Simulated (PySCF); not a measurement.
# C₃H₉NSi: runs on many settings

Aim: see how C₃H₉NSi (`C/C=N\[SiH2]C`) answers to the choice of functional, basis, grid and SCF options.

The runs use PySCF 2.14.0, with density-fitted response routines of our own; the level of theory stands in each step. All values are computed, except where a source is named. Atoms are numbered from 0 throughout.

**1. Starting geometry**

14 atoms, charge 0, multiplicity 1; geometry from: GFN2-xTB.

Bonds of the start (Å): C0–C1 1.49, C1–N2 1.25, N2–Si3 1.72, Si3–C4 1.90, C0–H5 1.09, C0–H6 1.09, C0–H7 1.09, C1–H8 1.09, Si3–H9 1.46, Si3–H10 1.48, C4–H11 1.09, C4–H12 1.09, C4–H13 1.09.

**2. NMR shieldings: PBE0/pcSseg-1**

The job: settings as JSON, then the geometry in Å.

```
{"job": {"kind": "nmr", "xc": "PBE0", "basis": "pcSseg-1"}, "charge": 0, "multiplicity": 1}
C     -2.277715     0.134594    -0.014263
C     -1.369019     0.449922     1.128102
N     -0.186972     0.084822     1.294580
Si     0.977598    -0.851942     0.449026
C      2.341876     0.381706    -0.010188
H     -3.201196    -0.302963     0.361607
H     -1.801251    -0.549163    -0.710339
H     -2.536130     1.058039    -0.531303
H     -1.814857     1.084405     1.900089
H      1.413271    -1.808511     1.466804
H      0.577269    -1.582358    -0.768647
H      3.210167    -0.137972    -0.402544
H      2.009811     1.089239    -0.764365
H      2.656470     0.949710     0.859300
```

Level: GIAO PBE0/pcSseg-1 NMR shielding, non-relativistic, gas phase.

On the command line:

```console
> OMP_NUM_THREADS=1 python probes_run.py task.json out
```

One launch serves the whole session: the jobs run in the order shown.

The log of the run:

```text
coarse grid: 11528 points
cycle   1  E = -463.5174800892  dE =  3.338e-01  |g| = 5.254e-01  |ddm| = 3.188e+00
cycle   2  E = -463.4329180687  dE =  8.456e-02  |g| = 8.069e-01  |ddm| = 1.250e+00
cycle   3  E = -463.5804905740  dE = -1.476e-01  |g| = 1.403e-01  |ddm| = 8.503e-01
cycle   4  E = -463.5848609692  dE = -4.370e-03  |g| = 2.752e-02  |ddm| = 1.141e-01
cycle   5  E = -463.5850423250  dE = -1.814e-04  |g| = 5.126e-03  |ddm| = 2.904e-02
cycle   6  E = -463.5850484377  dE = -6.113e-06  |g| = 1.717e-03  |ddm| = 6.012e-03
final grid: 104896 points
cycle   7  E = -463.6121789107  dE = -2.273e-05  |g| = 7.003e-03  |ddm| = 1.834e-02
cycle   8  E = -463.6121743832  dE =  4.528e-06  |g| = 8.235e-03  |ddm| = 1.311e-02
cycle   9  E = -463.6121911500  dE = -1.677e-05  |g| = 9.820e-04  |ddm| = 7.336e-03
cycle  10  E = -463.6121913415  dE = -1.915e-07  |g| = 3.103e-04  |ddm| = 8.840e-04
cycle  11  E = -463.6121913619  dE = -2.034e-08  |g| = 5.125e-05  |ddm| = 2.686e-04
cycle  12  E = -463.6121913624  dE = -5.765e-10  |g| = 1.687e-05  |ddm| = 6.073e-05
converged SCF energy = -463.6121913624

GIAO shielding tensors (ppm)
atom      isotropic    diamagn.    paramagn.     s11        s22        s33       span
  0 C      157.523     253.626     -96.103    134.965    150.286    187.318     52.354
  1 C        9.749     251.189    -241.440    -89.998     -6.529    125.774    215.772
  2 N     -113.941     332.333    -446.274   -453.130   -146.993    258.298    711.428
  3 Si     401.164     881.853    -480.689    365.558    396.666    441.267     75.709
  4 C      190.449     253.638     -63.189    182.033    191.252    198.062     16.029
  5 H       29.660      28.721       0.940     27.270     27.561     34.150      6.881
  6 H       29.690      32.706      -3.016     25.879     30.349     32.842      6.963
  7 H       29.749      30.395      -0.645     27.294     27.924     34.030      6.735
  8 H       23.004      29.087      -6.083     20.109     23.244     25.659      5.549
  9 H       26.649      29.938      -3.289     23.943     24.744     31.259      7.316
 10 H       26.299      31.021      -4.722     23.004     25.401     30.493      7.489
 11 H       31.732      29.298       2.434     27.780     28.187     39.229     11.448
 12 H       31.515      32.633      -1.117     27.353     29.233     37.960     10.607
 13 H       31.082      30.355       0.727     27.075     28.184     37.986     10.911
```

It took 11 s on 1 thread of Arm Neoverse V2, shared host; peak memory 0.66 GiB.

Shifts follow as δ = σ(reference) − σ, with reference shieldings (ppm) from runs at the same level and on the same kind of geometry: 1H TMS 31.72, 13C TMS 186.9, 29Si TMS 349.2, 15N NH3 267.7. The references are single molecules in the gas phase, so shifts against H2O, NH3, PH3, H3PO4 or CFCl3 are not on the usual liquid scales and can be off by tens of ppm. Atoms listed in one row are averaged.

```
        atoms                               environment  σ (ppm)  δ (ppm)  δ scaled to CDCl3
           C1                                C=N carbon      9.7    177.2              171.0
           C0                             methyl carbon    157.5     29.4               26.8
           C4                methyl carbon bonded to Si    190.4     -3.5               -5.4
           H8                  hydrogen on a C=N carbon    23.00     8.71               8.32
      H9, H10      hydrogen on a silicon bonded to C, N    26.47     5.24                  –
   H5, H6, H7               hydrogen on a methyl carbon    29.70     2.02               2.01
H11, H12, H13  hydrogen on a methyl carbon bonded to Si    31.44     0.27               0.36
           N2                            imine nitrogen   -113.9    381.7                  –
          Si3               silicon bonded to C, N, 2 H    401.2    -52.0                  –
```

The scaled column applies a straight-line fit of computed shieldings to shifts measured in CDCl3 (root-mean-square error 0.16 ppm for H, 1.9 ppm for C).

Charges from the same density, by scheme (e):

```
atoms  Mulliken    IAO  Hirshfeld  ESP fit
   C0     -0.28  -0.47      -0.12    -0.48
   C1      0.08   0.08       0.07     0.60
   N2     -0.57  -0.54      -0.24    -0.79
  Si3      0.72   0.88       0.36     0.91
   C4     -0.62  -0.72      -0.21    -0.66
```

Mayer bond orders: C0–C1 1.03, C1–N2 1.94, N2–Si3 0.99, Si3–C4 0.95.

**3. Excited states and response: PBE0/def2-SVPD**

Same as in step 2 but for these lines:

```diff
@@ -1,2 +1,2 @@
-{"job": {"kind": "nmr", "xc": "PBE0", "basis": "pcSseg-1"}, "charge": 0, "multiplicity": 1}
+{"job": {"kind": "uv", "xc": "PBE0", "basis": "def2-SVPD", "nstates": 6, "ntriplets": 2}, "charge": 0, "multiplicity": 1}
 C     -2.277715     0.134594    -0.014263
```

Level: TDDFT PBE0/def2-SVPD, vertical, gas phase, core orbitals frozen in the response.

The log of the run:

```text
coarse grid: 11528 points
cycle   1  E = -463.3159177906  dE =  2.953e-01  |g| = 5.054e-01  |ddm| = 4.964e+00
cycle   2  E = -463.2293096230  dE =  8.661e-02  |g| = 7.928e-01  |ddm| = 2.507e+00
cycle   3  E = -463.3760802108  dE = -1.468e-01  |g| = 1.351e-01  |ddm| = 1.816e+00
cycle   4  E = -463.3802805401  dE = -4.200e-03  |g| = 2.746e-02  |ddm| = 2.064e-01
cycle   5  E = -463.3804672232  dE = -1.867e-04  |g| = 5.252e-03  |ddm| = 4.769e-02
cycle   6  E = -463.3804746369  dE = -7.414e-06  |g| = 1.577e-03  |ddm| = 9.453e-03
final grid: 104896 points
cycle   7  E = -463.4375864881  dE = -2.300e-05  |g| = 6.830e-03  |ddm| = 8.057e-02
cycle   8  E = -463.4375815098  dE =  4.978e-06  |g| = 8.176e-03  |ddm| = 2.285e-02
cycle   9  E = -463.4375985392  dE = -1.703e-05  |g| = 1.113e-03  |ddm| = 1.384e-02
cycle  10  E = -463.4375988119  dE = -2.727e-07  |g| = 2.232e-04  |ddm| = 1.976e-03
cycle  11  E = -463.4375988230  dE = -1.118e-08  |g| = 4.734e-05  |ddm| = 4.393e-04
cycle  12  E = -463.4375988237  dE = -6.130e-10  |g| = 1.432e-05  |ddm| = 1.045e-04
converged SCF energy = -463.4375988237

Static polarisability (au): isotropic 73.389, principal 61.848 65.466 92.853

Singlet excitations
state   eV       nm        f      main configurations
  1   4.2261    293.4   0.00081   H->L 0.98
  2   6.2385    198.7   0.00920   H->L+1 0.95
  3   6.5904    188.1   0.03363   H->L+2 0.91
  4   6.9796    177.6   0.02497   H->L+3 0.80, H-1->L 0.10
  5   7.1785    172.7   0.37061   H-1->L 0.78, H->L+3 0.10
  6   7.1933    172.4   0.00497   H->L+4 0.57, H->L+5 0.36

Triplet excitations (Tamm-Dancoff, eV): 3.6462 5.0507
```

Wall time 17 s (1 thread of Arm Neoverse V2, shared host); peak memory 0.73 GiB.

Frontier orbitals and where they lie:

```
orbital     eV                        atoms
 HOMO−3  -9.90   N2 26 %, Si3 17 %, C4 15 %
 HOMO−2  -9.14  Si3 32 %, H10 19 %, H9 14 %
 HOMO−1  -8.42   C4 23 %, N2 21 %, Si3 16 %
   HOMO  -6.71   N2 55 %, C1 13 %, Si3 10 %
   LUMO  -0.46    C1 37 %, N2 30 %, Si3 8 %
 LUMO+1   0.69   C0 22 %, Si3 19 %, C1 14 %
 LUMO+2   1.00  Si3 22 %, C4 21 %, H10 10 %
```

With each of the 6 states as a Gaussian band of 0.4 eV half-width at 1/e, the curve within the window shown has maxima at 173 nm (ε 16,000) L/(mol cm). Beyond the last state computed it falls off for lack of states. The curve at chosen wavelengths:

(nm, ε (L/mol/cm)): (165, 8395), (172, 16111), (179, 11368), (186, 4613), (193, 1925), (200, 905), (207, 375), (214, 124), (221, 32), (228, 6), (235, 1), (242, 0), (249, 1), (257, 4), (264, 9), (271, 16), (278, 24), (285, 30), (292, 33), (299, 31), (306, 27), (313, 21), (320, 15), (327, 10), (334, 6), (341, 4)

Further results of this job:

```
           property  computed
  dipole moment (D)      1.85
polarisability (Å³)     10.88
 HOMO–LUMO gap (eV)      6.25
      −ε(HOMO) (eV)      6.71
```

**4. J couplings: PBE0/Sadlej pVTZ**

Same as in step 3 but for these lines:

```diff
@@ -1,2 +1,2 @@
-{"job": {"kind": "uv", "xc": "PBE0", "basis": "def2-SVPD", "nstates": 6, "ntriplets": 2}, "charge": 0, "multiplicity": 1}
+{"job": {"kind": "j", "xc": "PBE0", "basis": "Sadlej pVTZ"}, "charge": 0, "multiplicity": 1}
 C     -2.277715     0.134594    -0.014263
```

Level: PBE0/Sadlej pVTZ indirect spin-spin coupling, non-relativistic, gas phase.

The log of the run:

```text
coarse grid: 11528 points
cycle   1  E = -463.5991651894  dE =  3.518e-01  |g| = 5.281e-01  |ddm| = 2.460e+01
cycle   2  E = -463.5049390259  dE =  9.423e-02  |g| = 8.251e-01  |ddm| = 4.022e+00
cycle   3  E = -463.6622797672  dE = -1.573e-01  |g| = 1.453e-01  |ddm| = 2.170e+00
cycle   4  E = -463.6669834484  dE = -4.704e-03  |g| = 3.448e-02  |ddm| = 7.199e-01
cycle   5  E = -463.6672739159  dE = -2.905e-04  |g| = 5.596e-03  |ddm| = 1.567e-01
cycle   6  E = -463.6672820029  dE = -8.087e-06  |g| = 1.742e-03  |ddm| = 3.256e-02
final grid: 104896 points
cycle   7  E = -463.6757749234  dE = -2.586e-05  |g| = 6.751e-03  |ddm| = 3.497e-01
cycle   8  E = -463.6757707523  dE =  4.171e-06  |g| = 7.903e-03  |ddm| = 9.537e-02
cycle   9  E = -463.6757868752  dE = -1.612e-05  |g| = 7.428e-04  |ddm| = 3.742e-02
cycle  10  E = -463.6757869844  dE = -1.092e-07  |g| = 2.852e-04  |ddm| = 3.218e-03
cycle  11  E = -463.6757870023  dE = -1.791e-08  |g| = 4.961e-05  |ddm| = 8.849e-04
cycle  12  E = -463.6757870030  dE = -6.713e-10  |g| = 1.499e-05  |ddm| = 4.013e-04
converged SCF energy = -463.6757870030

Indirect spin-spin couplings (Hz)
  i      j    bonds     total        FC       PSO       DSO        SD
  0 C    1 C    1     34.318    35.830    -1.715     0.203         -
  0 C    2 N    2      3.326     2.558     0.774     0.023    -0.030
  0 C    3 Si   3     -9.193    -9.338     0.133     0.010     0.001
  0 C    4 C    4     -0.446    -0.429     0.015    -0.033         -
  0 C    5 H    1    113.617   111.994     0.969     0.654         -
  0 C    6 H    1    116.441   114.997     0.730     0.714         -
  0 C    7 H    1    112.463   110.806     0.995     0.662         -
  0 C    8 H    2     18.200    18.547    -0.052    -0.294         -
  0 C    9 H    4     -0.960    -0.805     0.100    -0.255         -
  0 C   10 H    4     -0.280    -0.356    -0.016     0.092         -
  0 C   11 H    5     -0.259    -0.170     0.124    -0.212         -
  1 C    2 N    1    -10.505   -16.166     7.394    -0.079    -1.654
  1 C    3 Si   2      2.632     2.666    -0.018     0.065    -0.082
  1 C    4 C    3      2.107     2.118     0.043    -0.055         -
  1 C    5 H    2     -6.733    -6.564    -0.062    -0.107         -
  1 C    6 H    2     -6.323    -5.929    -0.268    -0.125         -
  1 C    7 H    2     -6.949    -6.859     0.004    -0.094         -
  1 C    8 H    1    154.219   154.041    -0.786     0.964         -
  1 C    9 H    3      4.660     4.873     0.180    -0.393         -
  1 C   10 H    3      0.145     0.404    -0.082    -0.177         -
  1 C   11 H    4      0.525     0.660     0.217    -0.352         -
  1 C   12 H    4     -0.286    -0.263     0.052    -0.076         -
  1 C   13 H    4     -0.165    -0.112     0.133    -0.187         -
  2 N    3 Si   1     -0.533     1.512    -2.299     0.045     0.209
  2 N    4 C    2     -3.423    -3.535     0.058    -0.003     0.057
  2 N    5 H    3     -1.907    -2.144     0.078     0.166    -0.007
  2 N    6 H    3     -1.682    -2.053     0.308    -0.002     0.065
  2 N    7 H    3     -1.977    -2.142     0.049     0.152    -0.035
  2 N    8 H    2     -9.700   -10.948     1.283     0.172    -0.207
  2 N    9 H    2     -6.432    -6.642     0.185     0.025     0.000
  2 N   10 H    2      0.261     0.083     0.038     0.155    -0.015
  2 N   11 H    3     -3.412    -3.513    -0.040     0.157    -0.016
  2 N   12 H    3      0.244     0.236    -0.039    -0.004     0.052
  2 N   13 H    3     -0.459    -0.459     0.044    -0.055     0.011
  3 Si   4 C    1    -51.686   -51.941     1.617    -0.075    -1.288
  3 Si   5 H    4      1.485     1.430    -0.115     0.174    -0.004
  3 Si   6 H    4      0.421     0.408     0.113    -0.166     0.066
  3 Si   7 H    4      1.733     1.682    -0.107     0.152     0.005
  3 Si   8 H    3    -17.557   -17.491    -0.335     0.360    -0.091
  3 Si   9 H    1   -197.474  -198.474     0.980    -0.292     0.312
  3 Si  10 H    1   -165.209  -166.291     1.113    -0.297     0.267
  3 Si  11 H    2      4.352     4.278     0.141     0.122    -0.189
  3 Si  12 H    2      7.085     6.975     0.130     0.126    -0.145
  3 Si  13 H    2      7.948     7.843     0.114     0.122    -0.131
  4 C    5 H    5      0.671     0.767     0.144    -0.240         -
  4 C    7 H    5      1.138     1.173     0.057    -0.092         -
  4 C    8 H    4     -1.159    -1.084     0.147    -0.222         -
  4 C    9 H    2      2.463     2.723     0.018    -0.279         -
  4 C   10 H    2      7.961     8.209    -0.031    -0.216         -
  4 C   11 H    1    108.769   106.756     1.373     0.641         -
  4 C   12 H    1    112.302   110.338     1.303     0.660         -
  4 C   13 H    1    112.640   110.756     1.228     0.656         -
  5 H    6 H    2    -12.186   -11.727     2.218    -2.677         -
  5 H    7 H    2    -18.008   -17.616     2.243    -2.636         -
  5 H    8 H    3      2.071     2.119     0.507    -0.555         -
  5 H    9 H    5      1.023     1.368     0.471    -0.816         -
  5 H   10 H    5     -0.391    -0.351     0.417    -0.457         -
  5 H   11 H    6     -0.186     0.160     0.631    -0.977         -
  5 H   12 H    6     -0.313    -0.083     0.518    -0.749         -
  5 H   13 H    6     -0.396    -0.084     0.622    -0.934         -
  6 H    7 H    2    -12.997   -12.567     2.190    -2.620         -
  6 H    8 H    3      7.979     8.884     1.979    -2.884         -
  6 H    9 H    5     -0.585    -0.005     0.164    -0.744         -
  6 H   10 H    5      0.465    -0.368    -1.324     2.157         -
  6 H   11 H    6     -0.215     0.073     0.268    -0.557         -
  6 H   13 H    6     -0.322     0.002     0.427    -0.750         -
  7 H    8 H    3      1.746     1.854     0.632    -0.740         -
  7 H    9 H    5      0.864     1.464     0.731    -1.331         -
  7 H   10 H    5     -0.375    -0.341     0.379    -0.413         -
  7 H   13 H    6     -0.205    -0.032     0.358    -0.530         -
  8 H    9 H    4     -2.301    -1.821     0.777    -1.258         -
  8 H   10 H    4      1.794     2.444     0.950    -1.600         -
  8 H   11 H    5     -0.396     0.029     0.796    -1.221         -
  9 H   10 H    2      8.636    10.067     0.480    -1.911         -
  9 H   11 H    3      0.582     0.879     0.281    -0.577         -
  9 H   12 H    3      6.821     8.152     1.087    -2.418         -
  9 H   13 H    3      0.705     1.009     0.260    -0.565         -
 10 H   11 H    3     -0.299    -0.089     0.230    -0.440         -
 10 H   12 H    3      0.687     0.896     0.192    -0.401         -
 10 H   13 H    3      5.353     6.628     1.082    -2.357         -
 11 H   12 H    2    -14.184   -14.054     2.419    -2.549         -
 11 H   13 H    2    -13.926   -13.771     2.413    -2.568         -
 12 H   13 H    2    -13.796   -13.674     2.353    -2.475         -
```

Run time: 36 s. Hardware: 1 thread of Arm Neoverse V2, shared host; peak memory 0.85 GiB.

This basis has no tight s functions, so the Fermi-contact terms are rough.

A choice of the couplings up to four bonds, sorted by the number of bonds, with means over like pairs; isotopes 13C, 1H, 15N, 29Si:

```
   pair  bonds  J (Hz)  Fermi contact (Hz)  dihedral (°)
 Si3–H9      1  -181.3              -182.4             –
  C1–H8      1   154.2               154.0             –
  C0–H5      1   114.2               112.6             –
 C4–H11      1   111.2               109.3             –
 Si3–C4      1   -51.7               -51.9             –
  C0–C1      1    34.3                35.8             –
  C1–N2      1   -10.5               -16.2             –
  C0–H8      2    18.2                18.5             –
  H5–H6      2   -14.4               -14.0             –
H11–H12      2   -14.0               -13.8             –
  N2–H8      2    -9.7               -10.9             –
 H9–H10      2     8.6                10.1             –
  C1–H5      2    -6.7                -6.5             –
Si3–H11      2     6.5                 6.4             –
  C4–H9      2     5.2                 5.5             –
  N2–C4      2    -3.4                -3.5             –
 Si3–H8      3   -17.6               -17.5          -179
 C0–Si3      3    -9.2                -9.3             1
  H5–H8      3     3.9                 4.3             –
  C1–H9      3     2.4                 2.6             –
 H9–H11      3     2.3                 2.9             –
  C1–C4      3     2.1                 2.1           115
  N2–H5      3    -1.9                -2.1             –
 N2–H11      3    -1.2                -1.2             –
 Si3–H5      4     1.2                 1.2             –
  C4–H8      4    -1.2                -1.1             –
```

The spin-dipole term was solved for some atoms only; pairs without it lack that part.

Quadrupole couplings from the field gradients of the same density:

```
atom  isotope  eQq/h (MHz)     η
  N2      14N       -4.383  0.62
```

Shifts (PBE0/pcSseg-1, unscaled) and these couplings together give the proton spectrum at 400 MHz below.

1H NMR δ 8.71 (q, J = 3.9 Hz, 1H), 5.24 (q, J = 2.3 Hz, 2H), 2.02 (d, J = 3.9 Hz, 3H), 0.27 (t, J = 2.3 Hz, 3H). The letters are first-order; like nuclei with unlike couplings give more lines.

(Continued in part 2 of 2.)
